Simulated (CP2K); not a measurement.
**UPBE/DZVP-MOLOPT-SR-GTH (core potential) run of SiNH4O2 (SMILES N[Si](O)O)**

What is the energy change on altering one bond length of SiNH4O2 at UPBE/DZVP-MOLOPT-SR-GTH (core potential)? 

The results are computed with CP2K 2026.2.

1 further run of the same task is left out (set aside as unsound or not needed).

## Step 1: The structure to begin with

The species is SiNH4O2 (8 atoms), meant as a doublet with charge 0. SMILES: `N[Si](O)O`. The shape is that of a PBE0-D4/def2-TZVP optimisation. This is one conformer, not always the lowest.

Bond lengths: N1–Si2 1.700 Å, Si2–O3 1.651 Å, Si2–O4 1.651 Å, N1–H5 1.006 Å, N1–H6 1.006 Å, O3–H7 0.958 Å, O4–H8 0.958 Å. Angles: N1–Si2–O3 104.3°, N1–Si2–O4 104.3°, O3–Si2–O4 116.1°, Si2–N1–H5 120.9°, Si2–N1–H6 120.9°, Si2–O3–H7 115.7°, Si2–O4–H8 115.7°, H5–N1–H6 112.9°.

## Step 2: A single-point energy at UPBE/DZVP-MOLOPT-SR-GTH (core potential)

molecule.xyz reads:

```xyz
8

N     -0.498000     1.267000     0.129300
Si     0.096000    -0.243600    -0.376000
O      1.641600    -0.288300     0.202600
O     -0.956500    -1.334700     0.277900
H      0.071200     2.094000     0.065100
H     -1.483600     1.467400     0.110500
H      2.250900    -0.848000    -0.280900
H     -1.029400    -2.171000    -0.184200
```

run.inp reads:

```
&GLOBAL
  PROJECT_NAME run
  RUN_TYPE ENERGY
  PRINT_LEVEL MEDIUM
&END GLOBAL

&FORCE_EVAL
  METHOD Quickstep
  &DFT
    BASIS_SET_FILE_NAME BASIS_MOLOPT
    POTENTIAL_FILE_NAME GTH_POTENTIALS
    MULTIPLICITY 2
    SPIN_POLARIZED T
    &QS
      METHOD GPW
      EPS_DEFAULT 1.0E-10
    &END QS
    &MGRID
      CUTOFF 400
      REL_CUTOFF 50
      NGRIDS 4
    &END MGRID
    &POISSON
      PERIODIC NONE
      POISSON_SOLVER MULTIPOLE
    &END POISSON
    # SCF settings
    &SCF
      SCF_GUESS ATOMIC
      EPS_SCF 1.0E-05
      MAX_SCF 40
      &OT
        MINIMIZER DIIS
        PRECONDITIONER FULL_ALL
      &END OT
      &OUTER_SCF
        EPS_SCF 1.0E-05
        MAX_SCF 2
      &END OUTER_SCF
    &END SCF
    &XC
      &XC_FUNCTIONAL PBE
      &END XC_FUNCTIONAL
    &END XC
    &PRINT
      &MOMENTS
        PERIODIC F
        REFERENCE COM
        MAX_MOMENT 1
      &END MOMENTS
      &MO_CUBES
        NLUMO 2
        NHOMO -1
        WRITE_CUBE F
      &END MO_CUBES
      &HIRSHFELD OFF
      &END HIRSHFELD
    &END PRINT
  &END DFT
  &SUBSYS
    &CELL
      ABC 10.7 11.3 7.7
      PERIODIC NONE
    &END CELL
    &TOPOLOGY
      COORD_FILE_NAME molecule.xyz
      COORD_FILE_FORMAT XYZ
      &CENTER_COORDINATES
      &END CENTER_COORDINATES
    &END TOPOLOGY
    &KIND N
      BASIS_SET DZVP-MOLOPT-SR-GTH-q5
      POTENTIAL GTH-PBE-q5
    &END KIND
    &KIND Si
      BASIS_SET DZVP-MOLOPT-SR-GTH-q4
      POTENTIAL GTH-PBE-q4
    &END KIND
    &KIND O
      BASIS_SET DZVP-MOLOPT-SR-GTH-q6
      POTENTIAL GTH-PBE-q6
    &END KIND
    &KIND H
      BASIS_SET DZVP-MOLOPT-SR-GTH-q1
      POTENTIAL GTH-PBE-q1
    &END KIND
  &END SUBSYS
&END FORCE_EVAL
```

On the command line:

```console
OMP_NUM_THREADS=1 cp2k.psmp -i run.inp -o run.out
```

Output:

```text
CP2K| version string:                                       CP2K version 2026.2
[...]
 GLOBAL| Method name                                                        CP2K
[...]
 GLOBAL| Run type                                                         ENERGY
[...]
 DFT| Spin unrestricted (spin-polarized) Kohn-Sham calculation               UKS
 DFT| Multiplicity                                                             2
[...]
 DFT| Charge                                                                   0
[...]
 FUNCTIONAL| PBE:
 QS| Method:                                                                 GPW
[...]
 QS| Density cutoff [a.u.]:                                                200.0
[...]
 QS| Relative density cutoff [a.u.]:                                        25.0
[...]
                             - Atoms:                                          8
[...]
                             - Spherical basis functions:                     72
[...]
 Number of electrons:                                                         13
[...]
     1 OT DIIS     0.15E+00    2.4     0.09731522       -46.0679205065 -4.61E+01
[...]
    21 OT DIIS     0.15E+00    2.8     0.00000625       -48.3541758742 -4.63E-08
  *** SCF run converged in    21 steps ***
[...]
  Overlap energy of the core charge distribution:               0.00000030936255
  Self energy of the core charge distribution:               -123.80292126136172
  Core Hamiltonian energy:                                     35.66991535227700
  Hartree energy:                                              52.08473673344626
  Exchange-correlation energy:                                -12.30590700791089
  Total energy:                                               -48.35417587418680
[...]
                     Mulliken Population Analysis
 #  Atom  Element  Kind  Atomic population (alpha,beta) Net charge  Spin moment
       1     N        1         2.678809     2.580601    -0.259410     0.098208
       2     Si       2         2.152397     1.361571     0.486032     0.790827
       3     O        3         3.214608     3.149311    -0.363919     0.065296
       4     O        3         3.214643     3.149450    -0.364093     0.065192
       5     H        4         0.443543     0.446196     0.110261    -0.002654
       6     H        4         0.443526     0.446180     0.110295    -0.002654
       7     H        4         0.426135     0.433241     0.140623    -0.007106
       8     H        4         0.426340     0.433450     0.140210    -0.007110
 # Total charge and spin       13.000000    12.000000     0.000000     1.000000
[...]
  Dipole moment [Debye]
    X=  0.7656844E-01 Y= -0.2996585E+00 Z= -0.1804550E+01  Total=      1.8308627
[...]
 WARNING : did not converge in ot_eigensolver
 number of iterations          299  exceeded maximum
 current gradient / target gradient   1.8260949417311061E-004  /    1.0000000000000001E-005
[...]
 HOMO - LUMO gap [eV] :    4.635251
 ENERGY| Total FORCE_EVAL ( QS ) energy [hartree]            -48.354175874186801
[...]
```

Run time: 63 s. Hardware: 1 thread of Intel Xeon at 2.80GHz (Skylake/Cascade Lake), shared host; peak memory 0.97 GiB.

## Step 3: The distorted shape at the same level

job.inp reads:

```
&GLOBAL
  PROJECT job
  RUN_TYPE ENERGY
  PRINT_LEVEL MEDIUM
&END GLOBAL
&FORCE_EVAL
  METHOD Quickstep
  &DFT
    BASIS_SET_FILE_NAME BASIS_MOLOPT
    POTENTIAL_FILE_NAME GTH_POTENTIALS
    CHARGE 0
    MULTIPLICITY 2
    UKS T
    ! Quickstep
    &QS
      METHOD GPW
      EPS_DEFAULT 1.0E-10
    &END QS
    ! plane-wave cutoff in Ry
    &MGRID
      CUTOFF 400
      REL_CUTOFF 50
      NGRIDS 4
    &END MGRID
    ! isolated system
    &POISSON
      PERIODIC NONE
      POISSON_SOLVER MULTIPOLE
    &END POISSON
    ! self-consistent field
    &SCF
      SCF_GUESS ATOMIC
      EPS_SCF 1.0E-05
      MAX_SCF 40
      &OT ON
        MINIMIZER DIIS
        PRECONDITIONER FULL_ALL
      &END OT
      &OUTER_SCF
        EPS_SCF 1.0E-05
        MAX_SCF 2
      &END OUTER_SCF
    &END SCF
    ! functional
    &XC
      &XC_FUNCTIONAL PBE
      &END XC_FUNCTIONAL
    &END XC
    &PRINT
      &MOMENTS
        PERIODIC F
        REFERENCE COM
        MAX_MOMENT 1
      &END MOMENTS
      &MO_CUBES
        NLUMO 2
        NHOMO -1
        WRITE_CUBE F
      &END MO_CUBES
      &HIRSHFELD OFF
      &END HIRSHFELD
    &END PRINT
  &END DFT
  ! structure
  &SUBSYS
    &CELL
      ABC [angstrom] 10.9 11.3 7.7
      PERIODIC NONE
    &END CELL
    &COORD
      N     -0.350194     1.236947     0.132119
      Si     0.243806    -0.273653    -0.373181
      O      1.789406    -0.318353     0.205419
      O     -0.808694    -1.364753     0.280719
      H      0.219006     2.063947     0.067919
      H     -1.483600     1.467400     0.110500
      H      2.398706    -0.878053    -0.278081
      H     -0.881594    -2.201053    -0.181381
    &END COORD
    &TOPOLOGY
      &CENTER_COORDINATES
      &END CENTER_COORDINATES
    &END TOPOLOGY
    &KIND N
      BASIS_SET DZVP-MOLOPT-SR-GTH-q5
      POTENTIAL GTH-PBE-q5
    &END KIND
    &KIND Si
      BASIS_SET DZVP-MOLOPT-SR-GTH-q4
      POTENTIAL GTH-PBE-q4
    &END KIND
    &KIND O
      BASIS_SET DZVP-MOLOPT-SR-GTH-q6
      POTENTIAL GTH-PBE-q6
    &END KIND
    &KIND H
      BASIS_SET DZVP-MOLOPT-SR-GTH-q1
      POTENTIAL GTH-PBE-q1
    &END KIND
  &END SUBSYS
&END FORCE_EVAL
```

On the command line:

```console
OMP_NUM_THREADS=1 cp2k.psmp job.inp > job.out
```

Output:

```text
CP2K| version string:                                       CP2K version 2026.2
[...]
 GLOBAL| Method name                                                        CP2K
[...]
 GLOBAL| Run type                                                         ENERGY
[...]
 DFT| Spin unrestricted (spin-polarized) Kohn-Sham calculation               UKS
 DFT| Multiplicity                                                             2
[...]
 DFT| Charge                                                                   0
[...]
 FUNCTIONAL| PBE:
 QS| Method:                                                                 GPW
[...]
 QS| Density cutoff [a.u.]:                                                200.0
[...]
 QS| Relative density cutoff [a.u.]:                                        25.0
[...]
                             - Atoms:                                          8
[...]
                             - Spherical basis functions:                     72
[...]
 Number of electrons:                                                         13
[...]
     1 OT DIIS     0.15E+00    2.4     0.11080840       -45.8836641514 -4.59E+01
[...]
    22 OT DIIS     0.15E+00    2.7     0.00000943       -48.3418954153 -8.01E-08
  *** SCF run converged in    22 steps ***
[...]
  Overlap energy of the core charge distribution:               0.00000019520951
  Self energy of the core charge distribution:               -123.80292126136172
  Core Hamiltonian energy:                                     35.49985865487310
  Hartree energy:                                              52.21279142188595
  Exchange-correlation energy:                                -12.25162442590191
  Total energy:                                               -48.34189541529508
[...]
                     Mulliken Population Analysis
 #  Atom  Element  Kind  Atomic population (alpha,beta) Net charge  Spin moment
       1     N        1         2.722398     2.622065    -0.344463     0.100333
       2     Si       2         2.145185     1.356328     0.498487     0.788857
       3     O        3         3.214317     3.149060    -0.363377     0.065257
       4     O        3         3.214663     3.149509    -0.364172     0.065154
       5     H        4         0.440975     0.443555     0.115470    -0.002579
       6     H        4         0.409654     0.412493     0.177853    -0.002838
       7     H        4         0.426188     0.433278     0.140534    -0.007090
       8     H        4         0.426619     0.433713     0.139668    -0.007094
 # Total charge and spin       13.000000    12.000000     0.000000     1.000000
[...]
  Dipole moment [Debye]
    X= -0.6552319E-01 Y= -0.2514418E+00 Z= -0.1792829E+01  Total=      1.8115610
[...]
 HOMO - LUMO gap [eV] :    4.589262
 ENERGY| Total FORCE_EVAL ( QS ) energy [hartree]            -48.341895415295085
[...]
```

Wall time 65 s (1 thread of Intel Xeon at 2.80GHz (Skylake/Cascade Lake), shared host); peak memory 0.97 GiB.

## Step 4: What came out

At UPBE/DZVP-MOLOPT-SR-GTH (core potential):

| quantity | value |
| --- | --- |
| first shape: total energy | -48.35418 Eh |
| first shape: dipole moment | 1.83 D |
| first shape: HOMO energy (highest over α and β) | -3.92 eV |
| first shape: LUMO energy (lowest over α and β) | -1.72 eV |
| first shape: ⟨S²⟩ | 0.752 |
| distorted shape: total energy | -48.34190 Eh |
| distorted shape: dipole moment | 1.81 D |
| distorted shape: HOMO energy (highest over α and β) | -3.88 eV |
| distorted shape: LUMO energy (lowest over α and β) | -1.69 eV |
| distorted shape: ⟨S²⟩ | 0.752 |
| energy change with the N1–H6 bond stretched from 1.006 to 1.157 Å | 0.334 eV |

What this shows: With the N1–H6 bond stretched from 1.006 to 1.157 Å the energy rises by 0.33 eV (32.2 kJ/mol). The first shape isn't relaxed at this level, so the change isn't measured from a minimum.
